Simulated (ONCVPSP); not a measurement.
# Mg: generating and testing an ONCV potential

Task: generate the file, and judge it by its errors in other configurations, its logarithmic derivatives, its ghosts and its cutoff.

Program: ONCVPSP 4.0.1.1 (patched build). Reference atom: PBE, scalar-relativistic, spherical and spin-unpolarised. All values are calculated.

### 1 Starting point

The settings as typed:

| Item | Value |
| --- | --- |
| element | magnesium (Mg, Z = 12) |
| type | optimised norm-conserving Vanderbilt (ONCV) |
| frozen core | [He] |
| valence charge | 10 |
| reference configuration | 2s2 2p6 3s2 |
| partial waves | 2s+3s: rc 1.25 bohr, ncon 4, nbas 7, qcut 12.5 1/bohr, 2 projectors; 2p: rc 0.65 bohr, ncon 3, nbas 6, qcut 17.2 1/bohr, 2 projectors, debl 2.8 Ha; d scattering state at 0.19 Ha: rc 1.15 bohr, ncon 4, nbas 8, qcut 7.9 1/bohr, 3 projectors, debl 0.4 Ha |
| local potential | polynomial inside 0.50 bohr (lpopt 5, dvloc0 3 Ha) |
| core correction | Teter function, fcfact 4.25, rcfact 1.55 |

The nodes and maxima of the atom's own shells, from an earlier all-electron run, set the scale for the radii.

All-electron outer shells of the reference configuration (PBE, scalar-relativistic, ld1.x):

| shell | level (eV) | outermost node (bohr) | outermost maximum (bohr) |
| --- | --- | --- | --- |
| 1s | -1259.65 | – | 0.09 |
| 2s | -79.85 | 0.18 | 0.54 |
| 2p | -46.61 | – | 0.48 |
| 3s | -4.70 | 0.90 | 2.56 |
| 3p | -1.33 | 0.96 | 3.46 |

### 2 Generating the potential

The input, Mg.dat:

```
# ATOM AND REFERENCE CONFIGURATION
# atsym  z   nc   nv     iexc    psfile
  Mg 12.00    1    3        4      upf
#
#   n    l    f
    1    0    2.00
    2    0    2.00
    2    1    6.00
    3    0    2.00
#
# PSEUDOPOTENTIAL AND OPTIMIZATION
# lmax
    2
#
#   l,   rc,      ep,       ncon, nbas, qcut
    0    1.25    0.00    4    7   12.50
    1    0.65    0.00    3    6   17.20
    2    1.15    0.19    4    8    7.90
#
# LOCAL POTENTIAL
# lloc, lpopt,  rc(5),   dvloc0
    4    5    0.50    3.00
#
# VANDERBILT-KLEINMAN-BYLANDER PROJECTORs
# l, nproj, debl
    0    2    3.40
    1    2    2.80
    2    3    0.40
#
# MODEL CORE CHARGE
# icmod, fcfact, rcfact
    3    4.25    1.55
#
# LOG DERIVATIVE ANALYSIS
# epsh1, epsh2, depsh
   -4.00    5.00    0.02
#
# OUTPUT GRID
# rlmax, drl
    6.00    0.01
#
# TEST CONFIGURATIONS
# ncnf
    4
# nvcnf
#   n    l    f
    3
    2    0    2.00
    2    1    6.00
    3    0    1.00
#
    3
    2    0    2.00
    2    1    6.00
    3    0    0.00
#
    3
    2    0    2.00
    2    1    6.00
    3    0    1.50
#
    4
    2    0    2.00
    2    1    6.00
    3    0    1.00
    3    1    1.00
#
```

Launch:

```sh
$ oncvpsp.x < Mg.dat > Mg.out
```

Output in Mg.out (without the consistency checks and plot data):

```text
ONCVPSP  (Optimized Norm-Conservinng Vanderbilt PSeudopotential)
scalar-relativistic version 4.0.1.1, modified

#   n    l    f        energy (Ha)
    1    0    2.00    -4.6291303E+01
    2    0    2.00    -2.9342667E+00
    2    1    6.00    -1.7130252E+00
    3    0    2.00    -1.7292380E-01

Reference configufation results
  iterations    25
  all-electron total energy (Ha)   -2.00279817D+02

Begin loop to  construct optimized pseudo wave functions
and semi-local pseudopoentials for all angular momenta

Calculating optimized projector #   1

 for l=   0

    Fraction of norm inside rc  0.944482
    Optimizing pswf for qcut=  12.51 a_B^-1,  ecut=  78.31 Ha
    Residual kinetic energy error=  1.32D-08 Ha

    Energy error per electron        Cutoff
         Ha          eV             Ha
         0.01000     0.27211       15.43
         0.00100     0.02721       20.46
         0.00010     0.00272       39.93
         0.00001     0.00027       52.84

Calculating optimized projector #   2

 for l=   0

    Fraction of norm inside rc  0.030501
    Optimizing pswf for qcut=  12.51 a_B^-1,  ecut=  78.31 Ha
    Residual kinetic energy error=  2.71D-09 Ha

    Energy error per electron        Cutoff
         Ha          eV             Ha
         0.01000     0.27211        9.40
         0.00100     0.02721       14.60
         0.00010     0.00272       20.70
         0.00001     0.00027       44.89

   Wellstate for l =  1  n =  3
     eigenvalue =   1.0870
     asymptotic potential =   1.5870
     half-point radius =  1.8461

Calculating optimized projector #   1

 for l=   1

    Fraction of norm inside rc  0.538782
    Optimizing pswf for qcut=  17.21 a_B^-1,  ecut= 148.02 Ha
    Residual kinetic energy error=  7.09D-05 Ha

    Energy error per electron        Cutoff
         Ha          eV             Ha
         0.01000     0.27211      100.78
         0.00100     0.02721      123.70
         0.00010     0.00272      144.06
         0.00001     0.00027      355.83

Calculating optimized projector #   2

 for l=   1

    Fraction of norm inside rc  0.074973
    Optimizing pswf for qcut=  17.21 a_B^-1,  ecut= 148.02 Ha
    Residual kinetic energy error=  2.59D-05 Ha

    Energy error per electron        Cutoff
         Ha          eV             Ha
         0.01000     0.27211       84.78
         0.00100     0.02721      114.54
         0.00010     0.00272      136.72
         0.00001     0.00027      182.45

   Wellstate for l =  2  n =  3
     eigenvalue =   0.1900
     asymptotic potential =   0.6900
     half-point radius =  7.8031

   Wellstate for l =  2  n =  4
     eigenvalue =   0.5900
     asymptotic potential =   1.0900
     half-point radius =  7.0937

   Wellstate for l =  2  n =  5
     eigenvalue =   0.9900
     asymptotic potential =   1.4900
     half-point radius =  7.3475

Calculating optimized projector #   1

 for l=   2

    Fraction of norm inside rc  0.003618
    Optimizing pswf for qcut=   7.91 a_B^-1,  ecut=  31.29 Ha
    Residual kinetic energy error=  5.96D-06 Ha

    Energy error per electron        Cutoff
         Ha          eV             Ha
         0.01000     0.27211        1.94
         0.00100     0.02721        8.26
         0.00010     0.00272       18.93
         0.00001     0.00027       29.03

Calculating optimized projector #   2

 for l=   2

    Fraction of norm inside rc  0.012610
    Optimizing pswf for qcut=   7.91 a_B^-1,  ecut=  31.29 Ha
    Residual kinetic energy error=  2.35D-05 Ha

    Energy error per electron        Cutoff
         Ha          eV             Ha
         0.01000     0.27211        5.22
         0.00100     0.02721       14.64
         0.00010     0.00272       25.70
         0.00001     0.00027       34.85

Calculating optimized projector #   3

 for l=   2

    Fraction of norm inside rc  0.021507
    Optimizing pswf for qcut=   7.91 a_B^-1,  ecut=  31.29 Ha
    Residual kinetic energy error=  5.54D-05 Ha

    Energy error per electron        Cutoff
         Ha          eV             Ha
         0.01000     0.27211        7.81
         0.00100     0.02721       18.48
         0.00010     0.00272       28.79
         0.00001     0.00027       47.84

Construct Vanderbilt / Kleinmman-Bylander projectors

B matrix Hermiticity error, ll=   0
   1   2    1.5013E-04

  Orthonormal projector coefficients  1.2619E+01  1.3876E+00

B matrix Hermiticity error, ll=   1
   1   2    3.1684E-04

  Orthonormal projector coefficients -1.3983E+01 -3.5424E+00

B matrix Hermiticity error, ll=   2
   1   2    3.5747E-07
   1   3   -1.0100E-06
   2   3    1.0162E-06

  Orthonormal projector coefficients -1.5493E+02 -1.2248E+01 -7.7423E+00

Model core correction analysis
  based on d2Exc/dn_idn_j

d2excae - all-electron derivatives

   -6.949169D-02   -6.204723D-02   -2.745356D-03
   -6.204847D-02   -6.473495D-02   -3.115127D-03
   -2.744662D-03   -3.114430D-03   -3.726933D-02

d2excps - pseudofunction derivatives with no core correction

   -6.939581D-02   -6.576898D-02   -2.818295D-03
   -6.577036D-02   -6.707426D-02   -3.258085D-03
   -2.817448D-03   -3.257401D-03   -3.727440D-02

rms 2nd derivative error    1.921718E-03

rmatch, rhocmatch    0.2149   85.7471

Teter function model core charge with specified parameters

d2excps - pseudofunction derivatives with core correction

   -6.462738D-02   -6.415621D-02   -2.561940D-03
   -6.415632D-02   -6.603448D-02   -3.164290D-03
   -2.561200D-03   -3.163605D-03   -3.726076D-02

rms 2nd derivative error    1.952585E-03

Pseudoatom total energy  -63.583822

Diagnostic tests using Vanderbilt-Kleinman-Bylander pseudopotentials
  1 or more projectors used as specified by nproj input data

   l    rcore       rmatch      e in        delta e   norm test  slope test

   0   1.2551844   1.2932945  -2.9342667   0.0000041   1.0001259   1.0001150
   0   1.2551844   1.2932945  -0.1729238   0.0000026   1.0000293   1.0000239

   1   0.6500244   0.6697605  -1.7130252  -0.0001619   1.0001156   1.0000857
   1   0.6500244   0.6697605   1.0869748  -0.0001268   1.0003172   1.0003172

   2   1.1543454   1.1893939   0.1900000   0.0000231   1.0000566   1.0000566
   2   1.1543454   1.1893939   0.5900000   0.0000281   1.0000672   1.0000672
   2   1.1543454   1.1893939   0.9900000   0.0000335   1.0000792   1.0000792

 Testing for bound ghosts
   n   l    E NL Schr. Eq   E Basis Diag.   E Cutoff

   1   0       -2.934263       -2.934234    120.34
   2   0       -0.172921        0.038416    120.34

   2   1       -1.713187       -1.666165    363.48

       2                      -12.311656    330.00  WARNING - GHOST(-)

 Testing for highly-localized positive-energy ghosts
       l    <radius>/rc     E Basis Diag.   E Cutoff

Test configuration 0

   n   l     f        eae           eps        diff
   1   0  2.0000  -46.29130288
   2   0  2.0000   -2.93426666   -2.93426257    4.09D-06
   2   1  6.0000   -1.71302518   -1.71318707   -1.62D-04
   3   0  2.0000   -0.17292380   -0.17292117    2.63D-06

    Total energies and differences
      AE_ref= -2.00279817D+02  AE_tst= -2.00279817D+02  dif=  0.00D+00
      PS_ref= -6.35838218D+01  PS_tst= -6.35838218D+01  dif=  3.55D-14
      PSP excitation error= -3.55D-14

Test configuration 1

   n   l     f        eae           eps        diff
   1   0  2.0000  -46.63013699
   2   0  2.0000   -3.26756754   -3.26779971   -2.32D-04
   2   1  6.0000   -2.04605563   -2.04636292   -3.07D-04
   3   0  1.0000   -0.41813532   -0.41814026   -4.94D-06

    Total energies and differences
      AE_ref= -2.00279817D+02  AE_tst= -1.99987287D+02  dif=  2.93D-01
      PS_ref= -6.35838218D+01  PS_tst= -6.32912855D+01  dif=  2.93D-01
      PSP excitation error= -6.53D-06

Test configuration 2

   n   l     f        eae           eps        diff
   1   0  2.0000  -47.04686345
   2   0  2.0000   -3.67376858   -3.67446509   -6.97D-04
   2   1  6.0000   -2.45137639   -2.45203532   -6.59D-04

    Total energies and differences
      AE_ref= -2.00279817D+02  AE_tst= -1.99435128D+02  dif=  8.45D-01
      PS_ref= -6.35838218D+01  PS_tst= -6.27390994D+01  dif=  8.45D-01
      PSP excitation error= -3.37D-05

Test configuration 3

   n   l     f        eae           eps        diff
   1   0  2.0000  -46.45005748
   2   0  2.0000   -3.09087706   -3.09096379   -8.67D-05
   2   1  6.0000   -1.86953323   -1.86974943   -2.16D-04
   3   0  1.5000   -0.29104377   -0.29104286    9.15D-07

    Total energies and differences
      AE_ref= -2.00279817D+02  AE_tst= -2.00164272D+02  dif=  1.16D-01
      PS_ref= -6.35838218D+01  PS_tst= -6.34682755D+01  dif=  1.16D-01
      PSP excitation error= -1.84D-06

Test configuration 4

   n   l     f        eae           eps        diff
   1   0  2.0000  -46.36912626
   2   0  2.0000   -3.01051320   -3.01066961   -1.56D-04
   2   1  6.0000   -1.78881336   -1.78924250   -4.29D-04
   3   0  1.0000   -0.20841368   -0.20841080    2.89D-06
   3   1  1.0000   -0.07609841   -0.07610026   -1.85D-06

    Total energies and differences
      AE_ref= -2.00279817D+02  AE_tst= -2.00151513D+02  dif=  1.28D-01
      PS_ref= -6.35838218D+01  PS_tst= -6.34555190D+01  dif=  1.28D-01
      PSP excitation error=  1.08D-06
```

Wall time 3.2 s (1 thread of AMD EPYC 9R45, shared host).

All-electron and pseudo partial waves u(r) = r·R(r), from the program's wave files:

```
r (bohr)   2p AE   2p PS    2s AE   2s PS
   0.062  0.1430  0.0783  -0.5583  0.2118
   0.125  0.4102  0.2912  -0.3573  0.4193
   0.188  0.6691  0.5708   0.0602  0.6115
   0.250  0.8717  0.8352   0.4650  0.7792
   0.312  1.0146  1.0333   0.7888  0.9202
   0.375  1.1035  1.1468   1.0195  1.0324
   0.438  1.1449  1.1830   1.1593  1.1110
   0.500  1.1500  1.1700   1.2248  1.1553
   0.562  1.1291  1.1344   1.2367  1.1686
   0.625  1.0894  1.0894   1.2092  1.1539
   0.688  1.0372  1.0371   1.1551  1.1154
   0.750  0.9785  0.9784   1.0856  1.0597
   0.812  0.9159  0.9158   1.0070  0.9917
   0.875  0.8510  0.8508   0.9232  0.9151
   0.938  0.7864  0.7863   0.8392  0.8354
   1.000  0.7245  0.7245   0.7588  0.7573
   1.062  0.6652  0.6651   0.6824  0.6818
   1.125  0.6081  0.6080   0.6097  0.6095
   1.188  0.5544  0.5543   0.5425  0.5425
   1.250  0.5051  0.5050   0.4821  0.4820
   1.312  0.4593  0.4592   0.4271  0.4270
   1.375  0.4164  0.4163   0.3767  0.3767
   1.438  0.3769  0.3768   0.3315  0.3315
   1.500  0.3412  0.3411   0.2917  0.2917
   1.562  0.3086  0.3085   0.2563  0.2563
   1.625  0.2783  0.2783   0.2244  0.2243
```

Densities times 4π (e/bohr³); a dash where the program caps the true core:

```csv
r (bohr),pseudo valence,true core,model core
0.062,34.1,–,326.4
0.188,77.54,158.6,128.7
0.312,84.05,9.769,16.8
0.438,57.17,0.6077,0.2484
0.562,33.37,0.04133,0.007471
0.688,18.99,0.002806,0.0001259
0.812,10.63,0.0002038,2.038e-05
0.938,5.806,1.452e-05,2.153e-05
1.062,3.204,1.091e-06,0
1.188,1.787,1e-07,0
1.312,1.044,0,0
1.438,0.6418,0,0
1.562,0.429,0,0
```

### 3 Transferability, from the output's test configurations

Excitation and ionisation energies from 2s2 2p6 3s2, with the error of the potential.

| valence configuration | charge | ΔE all-electron (eV) | error AE − PS (meV) |
| --- | --- | --- | --- |
| 2s2 2p6 3s1 | +1 | 7.960 | -0.2 |
| 2s2 2p6 3s0 | +2 | 22.985 | -0.9 |
| 2s2 2p6 3s1.5 | +0.5 | 3.144 | -0.1 |
| 2s2 2p6 3s1 3p1 | 0 | 3.491 | 0.0 |

### 4 Scattering by logarithmic derivatives

Taken from the files of the generation run. The phase is arctan(r·R′/R) of the radial function R, unwrapped, with energies in Ha. A pole is an energy at which the radial function vanishes at the test radius. The pseudo phase is shifted by a multiple of π to meet the all-electron one at the reference energy. Levels narrower than the energy grid can be missing from the poles. The last column is the largest difference on the grid between −0.5 and +0.5 Ha.

| channel | radius (bohr) | reference (Ha) | poles AE | poles PS | window around the reference with phases within 0.05 rad (Ha) | largest difference near zero (rad) |
| --- | --- | --- | --- | --- | --- | --- |
| s | 1.27 | -0.17 | -2.42 | -2.42 | the whole range | 0.000 |
| p | 0.66 | -1.71 | 4.59 | 4.59 | the whole range | 0.000 |
| d | 1.17 | 0.19 | none | none | the whole range | 0.000 |

Phases (rad) along the scan:

```
E (Ha)    s AE    s PS    d AE    d PS
 -3.98   0.601   0.601   1.207   1.207
 -3.50  -0.313  -0.313   1.183   1.183
 -3.02  -1.209  -1.209   1.155   1.155
 -2.54  -1.525  -1.525   1.121   1.121
 -2.06  -1.674  -1.674   1.079   1.079
 -1.58  -1.774  -1.774   1.027   1.027
 -1.10  -1.859  -1.859   0.959   0.959
 -0.62  -1.946  -1.946   0.869   0.869
 -0.14  -2.049  -2.049   0.746   0.746
  0.34  -2.185  -2.185   0.571   0.571
  0.82  -2.382  -2.382   0.323   0.323
  1.30  -2.681  -2.681  -0.003  -0.003
  1.78  -3.103  -3.103  -0.364  -0.364
  2.26  -3.552  -3.553  -0.680  -0.680
  2.74  -3.895  -3.897  -0.916  -0.916
  3.22  -4.120  -4.121  -1.083  -1.083
  3.70  -4.266  -4.268  -1.203  -1.203
  4.18  -4.367  -4.368  -1.292  -1.292
  4.66  -4.439  -4.441  -1.361  -1.361
```

### 5 Convergence and ghost test

From the same output: the cutoffs (Ha) at which the residual kinetic energy of the hardest occupied pseudo-wave falls to 1 and 0.1 mHa per electron are 124 Ha and 144 Ha.

The program's own ghost test: GHOST(-) flagged for d at -335.0 eV; no localised positive-energy state flagged.

Cutoff (Ha) at which the first wave of each channel reaches a given error (Ha per electron):

```csv
error,s,p,d
1.0e-02,15.4,100.8,1.9
3.2e-03,18.0,113.5,4.4
1.0e-03,20.5,123.7,8.3
3.2e-04,24.1,134.0,13.1
1.0e-04,39.9,144.1,18.9
3.2e-05,47.0,240.2,24.4
1.0e-05,52.8,355.8,29.0
```

### 6 Outcome

```
                                                quantity                      value
  cutoffs for 1 and 0.1 mHa per electron, occupied waves          124 Ha and 144 Ha
                                            bound ghosts            d at -335.02 eV
                                          GHOST(+) flags         none at low energy
                            largest test error (AE − PS)  -0.9 meV, for 2s2 2p6 3s0
largest phase difference near zero energy, channels read                  0.000 rad
 rms error of d²Exc/dn², without and with the model core          1.92 and 1.95 mHa
```

It has a bound ghost (d), a state that the atom doesn't have, and that rules the file out. By total energies transferability is very good: the largest error is 0.9 meV on 23.0 eV, for 2s2 2p6 3s0. Atomic tests can pass in spite of a ghost, since they solve only for the levels asked. The potential is very hard: the looser tolerance needs 124 Ha. At the looser tolerance the 2p wave is the slowest; 2s needs 20 Ha. Near zero energy the phases of the channels with partial waves agree within 0.001 rad. These are tests on the free atom; a crystal test is still owed.
